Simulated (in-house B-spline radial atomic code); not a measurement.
# Mt⁹⁵⁺: binding energies from hole states

How tightly is each shell of Mt⁹⁵⁺ bound, and how much do the other electrons relax when one leaves?

Method: Dirac-Hartree-Fock, average of configuration, Fermi nucleus, basis-set limit. Code: in-house B-spline radial atomic code version 1.

**1. The atom as given**

* element: meitnerium (Z = 109)
* charge: +95
* electrons: 14
* configuration: [Ne] 3s2 3p2
* Hamiltonian: Dirac-Coulomb
* nucleus: Fermi, rms radius 6.020 fm

The outer shells:

[Ne] 3s2 3p2
```
[Ne] core
3s [↑↓]
3p [↑ ][↑ ][  ]
```

The boxes draw the filling by Hund's rule, which heavy ions in jj coupling don't follow; these runs average over all states of the configuration.

The run's settings:

```ini
Z = 109
electrons = 14.0
configuration = [Ne] 3s2 3p2
hamiltonian = dirac
method = hf
spin_polarised = False
nucleus = fermi
rms_radius = 6.019619753085271
mass_number = 277
atomic_mass = 277.153525
speed_of_light = 137.035999084
```

From the earlier run of the reference: total energy -30062.643851 hartree. Levels, eight at most:

```
orbital  occupation  energy (eV)  <r> (bohr)
  1s1/2           2    -189294.3     0.01033
  2s1/2           2     -46051.1     0.04202
  2p1/2           2     -45118.2     0.03291
  2p3/2           4     -35611.0     0.04534
  3s1/2           2     -18313.1      0.1058
  3p1/2    0.666667     -17996.2     0.09747
  3p3/2     1.33333     -15385.2      0.1163
```

**2. The 1s hole**

Changes to the settings of step 1:

```diff
@@ -1,4 +1,4 @@
 Z = 109
-electrons = 14.0
-configuration = [Ne] 3s2 3p2
+electrons = 13.0
+configuration = 1s1 2s2 2p6 3s2 3p2
 hamiltonian = dirac
```

Results of the run (chosen fields of its result record, rounded):

```text
status: converged
scf [iteration, energy, orbital gradient]:
  - [1, -23044.9208923, 25.5]
  - [2, -23107.7344695, 0.965]
  - [3, -23107.7881056, 0.466]
  - [4, -23107.800653, 0.225]
  - [5, -23107.8044776, 0.0076]
  - [6, -23107.8044818, 8.09e-06]
  - [7, -23107.8044818, 4.75e-08]
energy [hartree]: {"total": -23107.8044818, "kinetic": 34568.7036484, "nuclear": -58967.5565267, "coulomb": 1450.90624557, "exact_exchange": -159.857849021}
breit [hartree]: {"gaunt": 24.81302, "retardation": -2.771337, "frequency_dependence": -0.9576845}
qed [hartree]: {"self_energy": 46.53477, "uehling": -15.60638, "wichmann_kroll": 0.965885}
recoil [hartree]: 0.03399168
total_with_corrections [hartree]: -23054.7922163
orbitals [hartree, bohr; first row names the columns]:
  - ["name", "occ", "eps", "<r>"]
  - ["1s1/2", 1.0, -7048.0558, 0.010317]
  - ["2s1/2", 2.0, -1721.8557, 0.041657]
  - ["2p1/2", 2.0, -1696.6027, 0.032451]
  - ["2p3/2", 4.0, -1334.7347, 0.044901]
  - ["3s1/2", 2.0, -686.10315, 0.10482]
  - ["3p1/2", 0.66667, -676.60206, 0.096206]
  - ["3p3/2", 1.3333, -577.1777, 0.11504]
sum_r [bohr^k]: {"-1": 541.4034, "1": 0.765309, "2": 0.07027016}
energy_minus_base [hartree]: 6954.83937
energy_minus_base_with_corrections [hartree]: 6905.47037
```

Wall time 0.31 s (1 thread, shared host).

energy_minus_base is the energy less that of the reference run.

**3. The 2s hole**

Changes to the settings of step 2:

```diff
@@ -2,3 +2,3 @@
 electrons = 13.0
-configuration = 1s1 2s2 2p6 3s2 3p2
+configuration = 1s2 2s1 2p6 3s2 3p2
 hamiltonian = dirac
```

From the record:

```text
status: converged
scf [iteration, energy, orbital gradient]:
  - [1, -28322.8203959, 23.3]
  - [2, -28370.5206535, 0.709]
  - [3, -28370.5560112, 0.344]
  - [4, -28370.5643141, 0.167]
  - [5, -28370.5668584, 0.0051]
  - [6, -28370.5668609, 4.88e-06]
  - [7, -28370.5668609, 4.75e-08]
energy [hartree]: {"total": -28370.5668609, "kinetic": 42602.2705105, "nuclear": -72407.6178454, "coulomb": 1659.35772988, "exact_exchange": -224.577255895}
breit [hartree]: {"gaunt": 55.10053, "retardation": -4.567771, "frequency_dependence": -1.910565}
qed [hartree]: {"self_energy": 67.83765, "uehling": -23.15825, "wichmann_kroll": 1.445303}
recoil [hartree]: 0.03538675
total_with_corrections [hartree]: -28275.7845792
orbitals [hartree, bohr; first row names the columns]:
  - ["name", "occ", "eps", "<r>"]
  - ["1s1/2", 2.0, -6985.8044, 0.010334]
  - ["2s1/2", 1.0, -1713.6816, 0.04197]
  - ["2p1/2", 2.0, -1679.7783, 0.032767]
  - ["2p3/2", 4.0, -1326.9582, 0.045139]
  - ["3s1/2", 2.0, -683.47596, 0.10514]
  - ["3p1/2", 0.66667, -673.17621, 0.096726]
  - ["3p3/2", 1.3333, -575.5278, 0.11537]
sum_r [bohr^k]: {"-1": 664.9008, "1": 0.7373221, "2": 0.06884571}
energy_minus_base [hartree]: 1692.07699
energy_minus_base_with_corrections [hartree]: 1684.478
```

Run time: 0.29 s. Hardware: 1 thread, shared host.

**4. The 2p1/2 hole**

In configurations, a minus sign after the shell means j = l − 1/2 and a plus sign j = l + 1/2; the count of electrons follows.

Changes to the settings of step 3:

```diff
@@ -2,3 +2,3 @@
 electrons = 13.0
-configuration = 1s2 2s1 2p6 3s2 3p2
+configuration = 1s2 2s2 2p-1 2p+4 3s2 3p2
 hamiltonian = dirac
```

From the record:

```text
status: converged
scf [iteration, energy, orbital gradient]:
  - [1, -28359.3762461, 18.2]
  - [2, -28404.9909808, 0.497]
  - [3, -28405.0166744, 0.242]
  - [4, -28405.0227543, 0.118]
  - [5, -28405.0246375, 0.00313]
  - [6, -28405.0246389, 1.08e-05]
  - [7, -28405.0246389, 3.12e-08]
energy [hartree]: {"total": -28405.0246389, "kinetic": 42633.2138403, "nuclear": -72433.3729003, "coulomb": 1621.63987979, "exact_exchange": -226.50545875}
breit [hartree]: {"gaunt": 52.111, "retardation": -4.456835, "frequency_dependence": -1.950799}
qed [hartree]: {"self_energy": 71.83707, "uehling": -24.51731, "wichmann_kroll": 1.514482}
recoil [hartree]: 0.04024025
total_with_corrections [hartree]: -28310.4467892
orbitals [hartree, bohr; first row names the columns]:
  - ["name", "occ", "eps", "<r>"]
  - ["1s1/2", 2.0, -6994.7282, 0.010324]
  - ["2s1/2", 2.0, -1714.0687, 0.041844]
  - ["2p1/2", 1.0, -1685.5573, 0.032583]
  - ["2p3/2", 4.0, -1330.2625, 0.045062]
  - ["3s1/2", 2.0, -684.38554, 0.10508]
  - ["3p1/2", 0.66667, -673.21178, 0.096871]
  - ["3p3/2", 1.3333, -576.08291, 0.11527]
sum_r [bohr^k]: {"-1": 665.1809, "1": 0.7456063, "2": 0.06944997}
energy_minus_base [hartree]: 1657.61921
energy_minus_base_with_corrections [hartree]: 1649.81579
```

Run time: 0.29 s. Hardware: 1 thread, shared host.

**5. The 2p3/2 hole**

Changes to the settings of step 4:

```diff
@@ -2,3 +2,3 @@
 electrons = 13.0
-configuration = 1s2 2s2 2p-1 2p+4 3s2 3p2
+configuration = 1s2 2s2 2p-2 2p+3 3s2 3p2
 hamiltonian = dirac
```

From the record:

```text
status: converged
scf [iteration, energy, orbital gradient]:
  - [1, -28708.6579472, 23.1]
  - [2, -28754.153494, 0.548]
  - [3, -28754.1830982, 0.266]
  - [4, -28754.1900733, 0.129]
  - [5, -28754.1922206, 0.00393]
  - [6, -28754.1922225, 2.63e-06]
  - [7, -28754.1922225, 2.31e-08]
energy [hartree]: {"total": -28754.1922225, "kinetic": 44179.9228682, "nuclear": -74376.9858332, "coulomb": 1677.55426002, "exact_exchange": -234.683517554}
breit [hartree]: {"gaunt": 55.69106, "retardation": -4.408513, "frequency_dependence": -1.368942}
qed [hartree]: {"self_energy": 72.38046, "uehling": -24.97242, "wichmann_kroll": 1.548658}
recoil [hartree]: 0.03764472
total_with_corrections [hartree]: -28655.2842833
orbitals [hartree, bohr; first row names the columns]:
  - ["name", "occ", "eps", "<r>"]
  - ["1s1/2", 2.0, -6982.3721, 0.010331]
  - ["2s1/2", 2.0, -1710.6154, 0.041902]
  - ["2p1/2", 2.0, -1679.6157, 0.032795]
  - ["2p3/2", 3.0, -1327.7457, 0.045122]
  - ["3s1/2", 2.0, -683.64539, 0.1052]
  - ["3p1/2", 0.66667, -672.94283, 0.09676]
  - ["3p3/2", 1.3333, -575.21902, 0.11548]
sum_r [bohr^k]: {"-1": 683.0213, "1": 0.7342899, "2": 0.06854888}
energy_minus_base [hartree]: 1308.45163
energy_minus_base_with_corrections [hartree]: 1304.9783
```

Run time: 0.3 s. Hardware: 1 thread, shared host.

**6. The 3s hole**

Changes to the settings of step 5:

```diff
@@ -2,3 +2,3 @@
 electrons = 13.0
-configuration = 1s2 2s2 2p-2 2p+3 3s2 3p2
+configuration = 1s2 2s2 2p6 3s1 3p2
 hamiltonian = dirac
```

From the record:

```text
status: converged
scf [iteration, energy, orbital gradient]:
  - [1, -29343.1562428, 22.5]
  - [2, -29389.6186535, 0.621]
  - [3, -29389.6631658, 0.299]
  - [4, -29389.6735202, 0.144]
  - [5, -29389.6766533, 0.00537]
  - [6, -29389.6766573, 3.44e-06]
  - [7, -29389.6766573, 1.32e-08]
energy [hartree]: {"total": -29389.6766573, "kinetic": 44498.4394132, "nuclear": -75426.0130653, "coulomb": 1788.12818737, "exact_exchange": -250.231192544}
breit [hartree]: {"gaunt": 58.46098, "retardation": -4.840987, "frequency_dependence": -1.865658}
qed [hartree]: {"self_energy": 71.56298, "uehling": -24.45453, "wichmann_kroll": 1.520108}
recoil [hartree]: 0.03721076
total_with_corrections [hartree]: -29289.2565661
orbitals [hartree, bohr; first row names the columns]:
  - ["name", "occ", "eps", "<r>"]
  - ["1s1/2", 2.0, -6969.4764, 0.010333]
  - ["2s1/2", 2.0, -1702.799, 0.042016]
  - ["2p1/2", 2.0, -1669.4197, 0.032884]
  - ["2p3/2", 4.0, -1319.3083, 0.045287]
  - ["3s1/2", 1.0, -681.47679, 0.10549]
  - ["3p1/2", 0.66667, -669.2995, 0.097151]
  - ["3p3/2", 1.3333, -572.60976, 0.11588]
sum_r [bohr^k]: {"-1": 692.6299, "1": 0.6763704, "2": 0.05860894}
energy_minus_base [hartree]: 672.967194
energy_minus_base_with_corrections [hartree]: 671.006017
```

Run time: 0.32 s. Hardware: 1 thread, shared host.

**7. The 3p hole**

Changes to the settings of step 6:

```diff
@@ -2,3 +2,3 @@
 electrons = 13.0
-configuration = 1s2 2s2 2p6 3s1 3p2
+configuration = 1s2 2s2 2p6 3s2 3p1
 hamiltonian = dirac
```

From the record:

```text
status: converged
scf [iteration, energy, orbital gradient]:
  - [1, -29418.7381092, 22.2]
  - [2, -29465.236132, 0.62]
  - [3, -29465.2765512, 0.299]
  - [4, -29465.2859927, 0.144]
  - [5, -29465.2888655, 0.00505]
  - [6, -29465.2888688, 3.57e-06]
  - [7, -29465.2888688, 2.04e-08]
energy [hartree]: {"total": -29465.2888688, "kinetic": 44793.9385797, "nuclear": -75799.2944769, "coulomb": 1797.93601764, "exact_exchange": -257.868989146}
breit [hartree]: {"gaunt": 58.35293, "retardation": -4.791803, "frequency_dependence": -1.775806}
qed [hartree]: {"self_energy": 72.65257, "uehling": -24.89871, "wichmann_kroll": 1.544159}
recoil [hartree]: 0.03820045
total_with_corrections [hartree]: -29364.1673235
orbitals [hartree, bohr; first row names the columns]:
  - ["name", "occ", "eps", "<r>"]
  - ["1s1/2", 2.0, -6969.3013, 0.010333]
  - ["2s1/2", 2.0, -1703.0121, 0.041985]
  - ["2p1/2", 2.0, -1669.0907, 0.032887]
  - ["2p3/2", 4.0, -1319.0656, 0.04529]
  - ["3s1/2", 2.0, -680.45228, 0.10554]
  - ["3p1/2", 0.33333, -669.59248, 0.097172]
  - ["3p3/2", 0.66667, -573.07351, 0.11584]
sum_r [bohr^k]: {"-1": 696.0681, "1": 0.6722672, "2": 0.05736647}
energy_minus_base [hartree]: 597.354982
energy_minus_base_with_corrections [hartree]: 596.09526
```

Run time: 0.35 s. Hardware: 1 thread, shared host.

Radial density 4πr²n(r) and radial functions P(r) = rR(r):

```
r (bohr)      4πr²n    3s1/2    3p3/2
0.000802      48.14   0.9050   0.0163
 0.00111      67.70   1.0558   0.0291
 0.00154      92.53   1.2061   0.0518
 0.00214      121.7   1.3356   0.0915
 0.00297      151.6   1.4096   0.1594
 0.00413      176.1   1.3780   0.2733
 0.00573      186.6   1.1748   0.4549
 0.00795      177.7   0.7310   0.7299
  0.0110      156.2   0.0182   1.1071
  0.0153      143.6  -0.9139   1.5628
  0.0212      160.2  -1.7703   1.9496
  0.0295      185.5  -2.0534   1.9840
  0.0409      163.5  -1.2047   1.2800
  0.0568      94.80   0.7957  -0.3317
  0.0788      51.24   2.8565  -2.2709
   0.109      36.97   3.3820  -3.2311
   0.152      14.21   2.1042  -2.4515
   0.211      1.602   0.6543  -0.9714
   0.292    0.03683   0.0857  -0.1732
   0.405  9.792e-05   0.0034  -0.0103
```

Clear maxima of the radial density (full grid of the record): 0.0057, 0.029 bohr.

**8. Results**

| hole | ΔSCF (eV) | with Breit, QED, recoil (eV) | −ε of the parent (eV) | −ε less ΔSCF (eV) |
| --- | --- | --- | --- | --- |
| 1s | 189250.8 | 187907.4 | 189294.3 | 43.44 |
| 2s | 46043.8 | 45837.0 | 46051.1 | 7.38 |
| 2p1/2 | 45106.1 | 44893.8 | 45118.2 | 12.07 |
| 2p3/2 | 35604.8 | 35510.3 | 35611.0 | 6.24 |
| 3s | 18312.4 | 18259.0 | 18313.1 | 0.72 |
| 3p | 16254.9 | 16220.6 | - | - |

What this shows: Relaxation of the remaining electrons brings each binding energy under −ε, by 43.4 eV for 1s and 0.72 eV for 3s. The spin-orbit splitting of the 2p hole is 9383.51 eV with those corrections. Two partly filled shells share a symmetry and can mix in the average, which may lower the energy, in these hole states: 2p1/2; 2p3/2. A dash stands where an open shell is averaged over j, so that no single parent level belongs to the hole. Values are for the free ion, measured from the vacuum level.
